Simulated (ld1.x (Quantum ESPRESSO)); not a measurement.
# Pseudopotential generation for Ca: TM, PBE

Task: generate the file, and judge it by its errors in other configurations, its logarithmic derivatives, its ghosts and its cutoff.

Program: ld1.x (Quantum ESPRESSO) 7.5. Reference atom: PBE, scalar-relativistic, spherical and spin-unpolarised. All values are calculated.

## (1) Starting point

Typed settings, in words:

```
element                 : calcium (Ca, Z = 20)
type                    : norm-conserving Troullier–Martins (Kleinman–Bylander form)
frozen core             : [Ar]
valence charge          : 2
reference configuration : 3d0 4s2 4p0
partial waves           : 4s (bound): rc 3.00 bohr; 4p (bound, empty): rc 4.20 bohr; 3d (bound, empty): rc 2.70 bohr
local potential         : the d channel
core correction         : not asked for
```

The outer shells as boxes (Hund's rule for the drawing; the calculation is spin-unpolarised):

```
[Ar] core
3d [  ][  ][  ][  ][  ]
4s [↑↓]
4p [  ][  ][  ]
```

An earlier all-electron run gives the scale for the radii.

All-electron outer shells of the reference configuration (PBE, scalar-relativistic, ld1.x):

```json
{"shell": "3s", "level (eV)": "-47.09", "outermost node (bohr)": "0.45", "outermost maximum (bohr)": "0.99"}
{"shell": "3p", "level (eV)": "-28.01", "outermost node (bohr)": "0.42", "outermost maximum (bohr)": "1.04"}
{"shell": "4s", "level (eV)": "-3.77", "outermost node (bohr)": "1.43", "outermost maximum (bohr)": "3.42"}
{"shell": "3d", "level (eV)": "-1.95", "outermost node (bohr)": "–", "outermost maximum (bohr)": "1.27"}
{"shell": "4p", "level (eV)": "-1.40", "outermost node (bohr)": "1.63", "outermost maximum (bohr)": "4.39"}
```

## (2) The generation run

Input file Ca.in:

```
 &input
   title='Ca', zed=20., rel=1, dft='PBE', iswitch=3,
   config='[Ar] 3d0 4s2 4p0',
   nld=3, rlderiv=4.55, eminld=-2.0, emaxld=5.0, deld=0.02
 /
 &inputp
   pseudotype=2, tm=.true., lloc=2,
   nlcc=.false.,
   file_pseudopw='Ca.UPF', file_wfcaegen='ae.wfc', file_wfcncgen='nc.wfc', file_beta='beta', file_chi='chi'
 /
3
4S  1  0   2.00   0.00  3.00  3.00  0.0
4P  2  1   0.00   0.00  4.20  4.20  0.0
3D  3  2   0.00   0.00  2.70  2.70  0.0
 &test
   configts(1)='3d0 4s2 4p0'
 /
```

Started as:

```sh
ld1.x < Ca.in > Ca.out
```

The output, Ca.out (without the banner and most projector matrices):

```text
     Program LD1 v.7.5
     --------------------------- All-electron run ----------------------------

     Ca
     scalar relativistic calculation

     atomic number is 20.00
     dft =PBE   lsd =0 sic =0 latt =0  beta=0.20 tr2=1.0E-14
     Exchange-correlation= PBE
                           (   1   4   3   4   0   0   0)
     mesh =1169 r(mesh) =  99.90979 a.u. xmin = -7.00 dx = 0.01250
     1 Ry =  13.60569312 eV, c = 137.03599908

     n l     nl                  e(Ry)          e(Ha)          e(eV)
     1 0     1S 1( 2.00)      -290.2763      -145.1381     -3949.4098
     2 0     2S 1( 2.00)       -30.4557       -15.2279      -414.3711
     2 1     2P 1( 6.00)       -24.6029       -12.3014      -334.7390
     3 0     3S 1( 2.00)        -3.4612        -1.7306       -47.0917
     3 1     3P 1( 6.00)        -2.0586        -1.0293       -28.0081
     3 2     3D 1( 0.00)        -0.1431        -0.0715        -1.9466
     4 0     4S 1( 2.00)        -0.2768        -0.1384        -3.7662
     4 1     4P 1( 0.00)        -0.1031        -0.0515        -1.4026

     final scf error:  2.2E-15 reached in  24 iterations

     Etot =   -1360.652303 Ry,    -680.326152 Ha,  -18512.617684 eV

     Ekin =    1369.896479 Ry,     684.948239 Ha,   18638.391102 eV
     Encl =   -3231.492647 Ry,   -1615.746324 Ha,  -43966.697284 eV
     Eh   =     572.906199 Ry,     286.453100 Ha,    7794.785934 eV
     Exc  =     -71.962334 Ry,     -35.981167 Ha,    -979.097437 eV

     normalization and overlap integrals

     s(1S/1S) =  1.000000  <r> =   0.0768  <r2> =    0.0079  r(max) =   0.0500
     s(2S/2S) =  1.000000  <r> =   0.3643  <r2> =    0.1572  r(max) =   0.2987
     s(2P/2P) =  1.000000  <r> =   0.3278  <r2> =    0.1330  r(max) =   0.2477
     s(3S/3S) =  1.000000  <r> =   1.1560  <r2> =    1.5427  r(max) =   0.9918
     s(3P/3P) =  1.000000  <r> =   1.2711  <r2> =    1.9075  r(max) =   1.0427
     s(3D/3D) =  1.000000  <r> =   2.3741  <r2> =    7.9611  r(max) =   1.2735
     s(4S/4S) =  1.000000  <r> =   4.0202  <r2> =   18.5504  r(max) =   3.4187
     s(4P/4P) =  1.000000  <r> =   5.4077  <r2> =   34.0718  r(max) =   4.3897

     ------------------------ End of All-electron run ------------------------

     --------------------- Generating NC pseudopotential ---------------------

      Generating local pot.: lloc=2, matching radius rcloc =   2.7000

      Wfc   4S  rcut= 3.017  Using Troullier-Martins method

      Wfc   4P  rcut= 4.176  Using Troullier-Martins method

     ------------------- End of pseudopotential generation -------------------

     [... the all-electron block is printed once more ...]


     Computing logarithmic derivative in   4.52916
     Computing logarithmic derivative in   4.52916
     Computing the partial wave expansion
     R is outside the sphere for l=    0 j= 0.00
     R is outside the sphere for l=    1 j= 0.00
       no projector for channel:   2

     ---------------------- Testing the pseudopotential ----------------------

     Ca
     scalar relativistic calculation

     atomic number is 20.00   valence charge is  2.00
     dft =PBE   lsd =0 sic =0 latt =0  beta=0.20 tr2=1.0E-14
     mesh =1169 r(mesh) =  99.90979 xmin = -7.00 dx = 0.01250

     n l     nl             e AE (Ry)        e PS (Ry)    De AE-PS (Ry)
     3 2     3D   1( 0.00)       -0.14307       -0.14307       -0.00000
     1 0     4S   1( 2.00)       -0.27681       -0.27681        0.00000
     2 1     4P   1( 0.00)       -0.10309       -0.10309        0.00000

     eps = 6.8E-17  iter =  6

     Etot =   -1360.652303 Ry,    -680.326152 Ha,  -18512.617684 eV
     Etotps =    -1.299797 Ry,      -0.649898 Ha,     -17.684637 eV

     Ekin =       0.319732 Ry,       0.159866 Ha,       4.350179 eV
     Encl =      -2.412259 Ry,      -1.206130 Ha,     -32.820459 eV
     Ehrt =       0.896238 Ry,       0.448119 Ha,      12.193937 eV
     Ecxc =      -0.518240 Ry,      -0.259120 Ha,      -7.051017 eV
     Epseu=       0.414733 Ry,       0.207366 Ha,       5.642724 eV

     ---------------------- End of pseudopotential test ----------------------
```

Wall time 1.1 s (1 thread of Neoverse-V2, shared host). (Generation and the later configuration tests together.)

Partial waves on a coarse radial grid (AE all-electron, PS pseudo):

| r (bohr) | 4s AE | 4s PS |
| --- | --- | --- |
| 0.210 | 0.1342 | 0.0156 |
| 0.420 | 0.0199 | 0.0324 |
| 0.630 | -0.1711 | 0.0519 |
| 0.840 | -0.2411 | 0.0756 |
| 1.050 | -0.2002 | 0.1050 |
| 1.260 | -0.0984 | 0.1417 |
| 1.470 | 0.0245 | 0.1866 |
| 1.680 | 0.1451 | 0.2394 |
| 1.890 | 0.2518 | 0.2981 |
| 2.100 | 0.3407 | 0.3588 |
| 2.310 | 0.4111 | 0.4161 |
| 2.520 | 0.4645 | 0.4653 |
| 2.730 | 0.5033 | 0.5034 |
| 2.940 | 0.5296 | 0.5296 |
| 3.150 | 0.5449 | 0.5449 |
| 3.360 | 0.5506 | 0.5506 |
| 3.570 | 0.5482 | 0.5482 |
| 3.780 | 0.5392 | 0.5392 |
| 3.990 | 0.5246 | 0.5246 |
| 4.200 | 0.5058 | 0.5058 |
| 4.410 | 0.4839 | 0.4839 |
| 4.620 | 0.4597 | 0.4597 |
| 4.830 | 0.4341 | 0.4341 |
| 5.040 | 0.4078 | 0.4078 |
| 5.250 | 0.3814 | 0.3814 |
| 5.460 | 0.3553 | 0.3553 |

## (3) Configuration tests

Input file Ca.test.in:

```
 &input
   title='Ca', zed=20., rel=1, dft='PBE', iswitch=2,
   config='[Ar] 3d0 4s2 4p0'
 /
 &test
   file_pseudo='Ca.UPF', nconf=8,
   configts(1)='3d0 4s2 4p0',
   configts(2)='3d0 4s1 4p0',
   configts(3)='3d0 4s1.5 4p0',
   configts(4)='3d0 4s1 4p1',
   configts(5)='3d1 4s1 4p0',
   configts(6)='3d0.5 4s1.5 4p0',
   configts(7)='3d0 4s0 4p2',
   configts(8)='3d1 4s0 4p0'
 /
```

Started as:

```sh
ld1.x < Ca.test.in > Ca.test.out
```

Ca.test.out, the pseudopotential blocks, each with the warnings that came before it:

```text
     ---------------------- Testing the pseudopotential ----------------------

     Ca
     scalar relativistic calculation

     atomic number is 20.00   valence charge is  2.00
     dft =PBE   lsd =0 sic =0 latt =0  beta=0.20 tr2=1.0E-14
     mesh =1169 r(mesh) =  99.90979 xmin = -7.00 dx = 0.01250

     n l     nl             e AE (Ry)        e PS (Ry)    De AE-PS (Ry)
     3 2     3D   1( 0.00)       -0.14307       -0.14307       -0.00000
     1 0     4S   1( 2.00)       -0.27681       -0.27681        0.00000
     2 1     4P   1( 0.00)       -0.10309       -0.10309        0.00000

     eps = 3.1E-15  iter =  6

     Etot =   -1360.652303 Ry,    -680.326152 Ha,  -18512.617684 eV
     Etotps =    -1.299797 Ry,      -0.649898 Ha,     -17.684636 eV

     Ekin =       0.319732 Ry,       0.159866 Ha,       4.350179 eV
     Encl =      -2.412259 Ry,      -1.206130 Ha,     -32.820459 eV
     Ehrt =       0.896238 Ry,       0.448119 Ha,      12.193937 eV
     Ecxc =      -0.518240 Ry,      -0.259120 Ha,      -7.051017 eV
     Epseu=       0.414733 Ry,       0.207366 Ha,       5.642724 eV

     ---------------------- End of pseudopotential test ----------------------

     Warning: n=2, l=1 expected 0 nodes, found 1
     ---------------------- Testing the pseudopotential ----------------------

     Ca
     [...]
     n l     nl             e AE (Ry)        e PS (Ry)    De AE-PS (Ry)
     3 2     3D   1( 0.00)       -0.61281       -0.59462       -0.01819  !
     1 0     4S   1( 1.00)       -0.65894       -0.65626       -0.00268
     2 1     4P   1( 0.00)       -0.43600       -0.43600        0.00000

     eps = 8.2E-15  iter = 33

     Etot =   -1360.188587 Ry,    -680.094293 Ha,  -18506.308498 eV
     Etotps =    -0.836548 Ry,      -0.418274 Ha,     -11.381810 eV
     dEtot_ae =       0.463717 Ry
     dEtot_ps =       0.463249 Ry,   Delta E=       0.000467 Ry

     [...]
     ---------------------- End of pseudopotential test ----------------------

     ---------------------- Testing the pseudopotential ----------------------

     Ca
     [...]
     n l     nl             e AE (Ry)        e PS (Ry)    De AE-PS (Ry)
     3 2     3D   1( 0.00)       -0.36541       -0.36128       -0.00412
     1 0     4S   1( 1.50)       -0.46168       -0.46157       -0.00011
     2 1     4P   1( 0.00)       -0.26285       -0.26344        0.00059

     eps = 6.2E-15  iter = 24

     Etot =   -1360.468290 Ry,    -680.234145 Ha,  -18510.114061 eV
     Etotps =    -1.115773 Ry,      -0.557886 Ha,     -15.180859 eV
     dEtot_ae =       0.184013 Ry
     dEtot_ps =       0.184024 Ry,   Delta E=      -0.000011 Ry

     [...]
     ---------------------- End of pseudopotential test ----------------------

     ---------------------- Testing the pseudopotential ----------------------

     Ca
     [...]
     n l     nl             e AE (Ry)        e PS (Ry)    De AE-PS (Ry)
     3 2     3D   1( 0.00)       -0.22273       -0.20560       -0.01712  !
     1 0     4S   1( 1.00)       -0.32482       -0.32305       -0.00177
     2 1     4P   1( 1.00)       -0.14269       -0.14274        0.00005

     eps = 7.2E-15  iter = 28

     Etot =   -1360.474315 Ry,    -680.237158 Ha,  -18510.196032 eV
     Etotps =    -1.122578 Ry,      -0.561289 Ha,     -15.273451 eV
     dEtot_ae =       0.177988 Ry
     dEtot_ps =       0.177219 Ry,   Delta E=       0.000769 Ry

     [...]
     ---------------------- End of pseudopotential test ----------------------

     ---------------------- Testing the pseudopotential ----------------------

     Ca
     [...]
     n l     nl             e AE (Ry)        e PS (Ry)    De AE-PS (Ry)
     3 2     3D   1( 1.00)       -0.05606       -0.09415        0.03810  !
     1 0     4S   1( 1.00)       -0.24372       -0.20795       -0.03576  !
     2 1     4P   1( 0.00)       -0.09061       -0.07091       -0.01970  !

     eps = 5.8E-15  iter = 51

     Etot =   -1360.484559 Ry,    -680.242280 Ha,  -18510.335414 eV
     Etotps =    -1.210305 Ry,      -0.605153 Ha,     -16.467041 eV
     dEtot_ae =       0.167744 Ry
     dEtot_ps =       0.089492 Ry,   Delta E=       0.078252 Ry

     [...]
     ---------------------- End of pseudopotential test ----------------------

     ---------------------- Testing the pseudopotential ----------------------

     Ca
     [...]
     n l     nl             e AE (Ry)        e PS (Ry)    De AE-PS (Ry)
     3 2     3D   1( 0.50)       -0.08124       -0.16065        0.07942  !
     1 0     4S   1( 1.50)       -0.25267       -0.24087       -0.01180  !
     2 1     4P   1( 0.00)       -0.09176       -0.08523       -0.00652  !

     eps = 7.7E-15  iter = 35

     Etot =   -1360.574926 Ry,    -680.287463 Ha,  -18511.564910 eV
     Etotps =    -1.258553 Ry,      -0.629277 Ha,     -17.123491 eV
     dEtot_ae =       0.077378 Ry
     dEtot_ps =       0.041243 Ry,   Delta E=       0.036134 Ry

     [...]
     ---------------------- End of pseudopotential test ----------------------

     ---------------------- Testing the pseudopotential ----------------------

     Ca
     [...]
     n l     nl             e AE (Ry)        e PS (Ry)    De AE-PS (Ry)
     3 2     3D   1( 0.00)       -0.29651       -0.25469       -0.04182  !
     1 0     4S   1( 0.00)       -0.36535       -0.35816       -0.00720  !
     2 1     4P   1( 2.00)       -0.17559       -0.17456       -0.00103

     eps = 4.4E-15  iter = 25

     Etot =   -1360.288389 Ry,    -680.144195 Ha,  -18507.666380 eV
     Etotps =    -0.940266 Ry,      -0.470133 Ha,     -12.792968 eV
     dEtot_ae =       0.363914 Ry
     dEtot_ps =       0.359531 Ry,   Delta E=       0.004383 Ry

     [...]
     ---------------------- End of pseudopotential test ----------------------

     ---------------------- Testing the pseudopotential ----------------------

     Ca
     [...]
     n l     nl             e AE (Ry)        e PS (Ry)    De AE-PS (Ry)
     3 2     3D   1( 1.00)       -0.41801       -0.49760        0.07959  !
     1 0     4S   1( 0.00)       -0.56393       -0.50354       -0.06040  !
     2 1     4P   1( 0.00)       -0.36433       -0.36433        0.00000

     eps = 8.5E-16  iter = 12

     Etot =   -1360.087209 Ry,    -680.043605 Ha,  -18504.929187 eV
     Etotps =    -0.853995 Ry,      -0.426998 Ha,     -11.619198 eV
     dEtot_ae =       0.565094 Ry
     dEtot_ps =       0.445801 Ry,   Delta E=       0.119293 Ry

     [...]
     ---------------------- End of pseudopotential test ----------------------
```

The tests as a table, with energies relative to 3d0 4s2 4p0. A star marks tests that logged a warning.

```csv
valence configuration,charge,ΔE all-electron (eV),error AE − PS (meV)
3d0 4s1 4p0 *,+1,6.309,+6.4
3d0 4s1.5 4p0,+0.5,2.504,-0.1
3d0 4s1 4p1,0,2.422,+10
3d1 4s1 4p0,0,2.282,+1065
3d0.5 4s1.5 4p0,0,1.053,+492
3d0 4s0 4p2,0,4.951,+60
3d1 4s0 4p0,+1,7.688,+1623
```

## (4) Scattering by logarithmic derivatives

Taken from the files of the generation run. The phase is arctan(r·u′/u) with u = r·R, unwrapped, with energies in Ry. A pole is an energy at which the radial function vanishes at the test radius. The pseudo phase is shifted by a multiple of π to meet the all-electron one at the reference energy. Levels narrower than the energy grid can be missing from the poles. The last column is the largest difference on the grid between −1 and +1 Ry.

| channel | radius (bohr) | reference (Ry) | poles AE | poles PS | window around the reference with phases within 0.05 rad (Ry) | largest difference near zero (rad) |
| --- | --- | --- | --- | --- | --- | --- |
| s | 4.53 | -0.28 | 0.12, 2.60 | 0.12, 2.20, 4.74 | below 0.8 | 0.083 |
| p | 4.53 | -0.10 | 0.54, 3.10 | -0.69, 0.55, 2.98 | -0.7 to 1.7 | 3.130 |
| d | 4.53 | -0.14 | -0.07, 1.35, 3.90 | -0.07, 1.52, 4.61 | below 0.3 | 0.188 |

Phases (rad) along the scan:

| E (Ry) | p AE | p PS | s AE | s PS |
| --- | --- | --- | --- | --- |
| -2.00 | 1.408 | 4.544 | 1.396 | 1.396 |
| -1.52 | 1.373 | 4.513 | 1.360 | 1.360 |
| -1.04 | 1.319 | 4.457 | 1.285 | 1.285 |
| -0.56 | 1.171 | 1.181 | 0.948 | 0.947 |
| -0.08 | -0.284 | -0.284 | -1.405 | -1.406 |
| 0.40 | -1.502 | -1.499 | -1.695 | -1.702 |
| 0.88 | -1.689 | -1.685 | -1.989 | -2.072 |
| 1.36 | -1.972 | -1.964 | -4.032 | -4.299 |
| 1.84 | -4.096 | -4.134 | -4.561 | -4.629 |
| 2.32 | -4.569 | -4.584 | -4.673 | -4.735 |
| 2.80 | -4.673 | -4.687 | -4.737 | -4.845 |
| 3.28 | -4.733 | -4.752 | -4.798 | -5.518 |
| 3.76 | -4.791 | -4.829 | -4.906 | -7.653 |
| 4.24 | -4.889 | -5.049 | -5.503 | -7.795 |
| 4.72 | -5.402 | -7.287 | -7.536 | -7.852 |

## (5) Cutoff and ghost test in a Bessel basis

A separate test, outside the generator: the pseudo-atom's Hamiltonian at the reference potential is diagonalised in spherical Bessel functions j_l(qr) that vanish at 20 bohr, with q² up to the cutoff.

All-electron valence levels (Ry): 4s -0.2768, 4p -0.1031, 3d -0.1431. The lowest levels of each channel (Ry) by cutoff; the last column sums, over occupied levels, occupation times the distance from the level at 400 Ry. A positive value at high cutoff is not a bound level.

| cutoff (Ry) | s #1 | s #2 | p #1 | p #2 | d #1 | f #1 | Σ f·Δε (mRy) |
| --- | --- | --- | --- | --- | --- | --- | --- |
| 6 | -0.9901 | -0.2743 | -0.1031 | 0.0416 | 0.0194 | 0.0958 | 5.0 |
| 8 | -2.1611 | -0.2762 | -0.1031 | 0.0415 | 0.0137 | 0.0958 | 1.3 |
| 10 | -2.7558 | -0.2766 | -0.1031 | 0.0408 | 0.0047 | 0.0958 | 0.4 |
| 12 | -3.1622 | -0.2768 | -0.1206 | -0.1031 | -0.0150 | 0.0958 | 0.1 |
| 15 | -3.4059 | -0.2768 | -0.4143 | -0.1031 | -0.0489 | 0.0958 | 0.0 |
| 400 | -3.6151 | -0.2768 | -0.6902 | -0.1031 | -0.1431 | 0.0958 | 0.0 |

The sum stays within 10 mRy from 6 Ry or less and within 1 mRy from 10 Ry. The sum leaves out empty levels, which can need more. Ghost test: ghost states, bound below the all-electron valence or empty levels of the same l: s at -49.2 eV, p at -9.4 eV.

## (6) What came out

```
                                                quantity                          value
               cutoffs for 10 and 1 mRy, occupied levels         6 Ry or less and 10 Ry
                                            bound ghosts  s at -49.19 eV, p at -9.39 eV
                            largest test error (AE − PS)     +1623 meV, for 3d1 4s0 4p0
largest phase difference near zero energy, channels read                      3.130 rad
```

**Reading.** It has a bound ghost (s, p), a state that the atom doesn't have, and that rules the file out. Close by lies the frozen 3s level (-47.1 eV). By total energies transferability is poor: the largest error is 1623 meV on 7.7 eV, for 3d1 4s0 4p0. The potential is soft on the atom at that tolerance: the looser tolerance needs 6 Ry or less. That counts occupied waves only; other projectors can need more. Near zero energy the largest phase difference among the channels read is 3.13 rad, in the p channel. A step near π is an extra or missing state, not a misfit of shape. The pseudo curves have a pole with no partner nearby in the atom's: p at -0.69 Ry. All of this concerns the isolated atom, not yet a solid.
